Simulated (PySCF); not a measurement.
# C2H6O2W (WO2Me2): the cost of one run

Computed with PySCF 2.14.0. Level: levels as typed in each script, gas phase, geometry from GFN2-xTB.

## 1. The starting structure

11 atoms, charge 0, spin multiplicity 1.

Bond lengths: W1–O2 1.686 Å, W1–O3 1.685 Å, W1–C4 2.213 Å, W1–C8 2.215 Å, C4–H5 1.105 Å, C4–H6 1.109 Å, C4–H7 1.108 Å, C8–H9 1.110 Å, C8–H10 1.108 Å, C8–H11 1.105 Å. Angles: O2–W1–O3 120.9°, O2–W1–C4 107.9°, O2–W1–C8 107.6°, O3–W1–C4 107.7°, O3–W1–C8 107.5°, C4–W1–C8 104.1°, W1–C4–H5 114.4°, W1–C4–H6 112.7°, W1–C4–H7 113.5°, H5–C4–H6 104.8°, H5–C4–H7 104.8°, H6–C4–H7 105.9°, W1–C8–H9 112.6°, W1–C8–H10 113.5°, W1–C8–H11 114.6°, H9–C8–H10 105.8°, H9–C8–H11 104.7°, H10–C8–H11 104.8°.

As a file:

```
W     0.00050    0.11891    0.00027
O    -0.00532    0.96074   -1.46006
O    -0.00373    0.94050    1.47178
C     1.74788   -1.23923   -0.00565
H     2.72297   -0.72739   -0.09129
H     1.72918   -1.95603   -0.85205
H     1.83093   -1.85551    0.91147
C    -1.74417   -1.24505   -0.00609
H    -1.71413   -1.98073    0.82390
H    -1.83383   -1.84214   -0.93525
H    -2.72180   -0.74147    0.10012
```

## 2. Removing and adding an electron (PBE0/def2-svpd)

Contents of input.py:

```python
import numpy as np
from pyscf import gto, scf, dft
from pyscf.scf import atom_ks, atom_hf
from scipy.linalg import block_diag

def solve(mol, dm0=None, hcore=None):
    mf = (dft.UKS if mol.spin else dft.RKS)(mol, xc='pbe0')
    mf.grids.level = 3
    mf = mf.density_fit(auxbasis='def2-universal-jkfit')
    mf.conv_tol, mf.max_cycle = 1e-8, 80
    if hcore is not None:
        mf.get_hcore = lambda *args: hcore
    mf.kernel(dm0)
    if not mf.converged:
        mf = mf.newton().run(mf.mo_coeff, mf.mo_occ, max_cycle=30)
    assert mf.converged, 'SCF not converged'
    return mf

mol = gto.M(atom='''
W      0.00050     0.11891     0.00027
O     -0.00532     0.96074    -1.46006
O     -0.00373     0.94050     1.47178
C      1.74788    -1.23923    -0.00565
H      2.72297    -0.72739    -0.09129
H      1.72918    -1.95603    -0.85205
H      1.83093    -1.85551     0.91147
C     -1.74417    -1.24505    -0.00609
H     -1.71413    -1.98073     0.82390
H     -1.83383    -1.84214    -0.93525
H     -2.72180    -0.74147     0.10012
''', basis='def2-svpd', ecp={'W': 'def2-svpd'}, charge=0, spin=0, verbose=4)
mf = solve(mol)
out = dict(e0=mf.e_tot, dm0=mf.make_rdm1(), c=mf.mo_coeff, occ=mf.mo_occ, eps=mf.mo_energy)
for name, dq, spin in [('cation', 1, 1), ('anion', -1, 1)]:
    ion = mol.copy().set(charge=mol.charge + dq, spin=spin).build()
    mi = solve(ion)
    if spin and dq > 0 and mol.nao < 130:
        c, _, stable, _ = mi.stability(return_status=True)
        if not stable:
            mi = solve(ion, mi.make_rdm1(c, mi.mo_occ))
    print(name, 'vertical energy change / eV', (mi.e_tot - mf.e_tot) * 27.211386)
    out.update({'e_' + name: mi.e_tot, 'dm_' + name: mi.make_rdm1(), 's2_' + name: mi.spin_square()[0], 'eps_' + name: mi.mo_energy, 'occ_' + name: mi.mo_occ})
# spherically averaged free atoms, for the promolecule
atom_ks.AtomSphAverageRKS.init_guess_by_vsap = lambda self, mol=None: self.init_guess_by_minao(mol)  # core potentials
atm = atom_ks.get_atm_nrks(mol, xc='pbe0')
pro = block_diag(*[(atm[a[0]][2] * atm[a[0]][3]) @ atm[a[0]][2].T for a in mol._atom])
np.savez('result.npz', pro=pro, **out)
```

Run with:

```bash
$ OMP_NUM_THREADS=1 python input.py
```

Q: Estimate wall time and peak memory on 1 thread of Intel Xeon 6975P-C (Granite Rapids), shared host.

About 90 s, with a peak of 0.82 GiB.
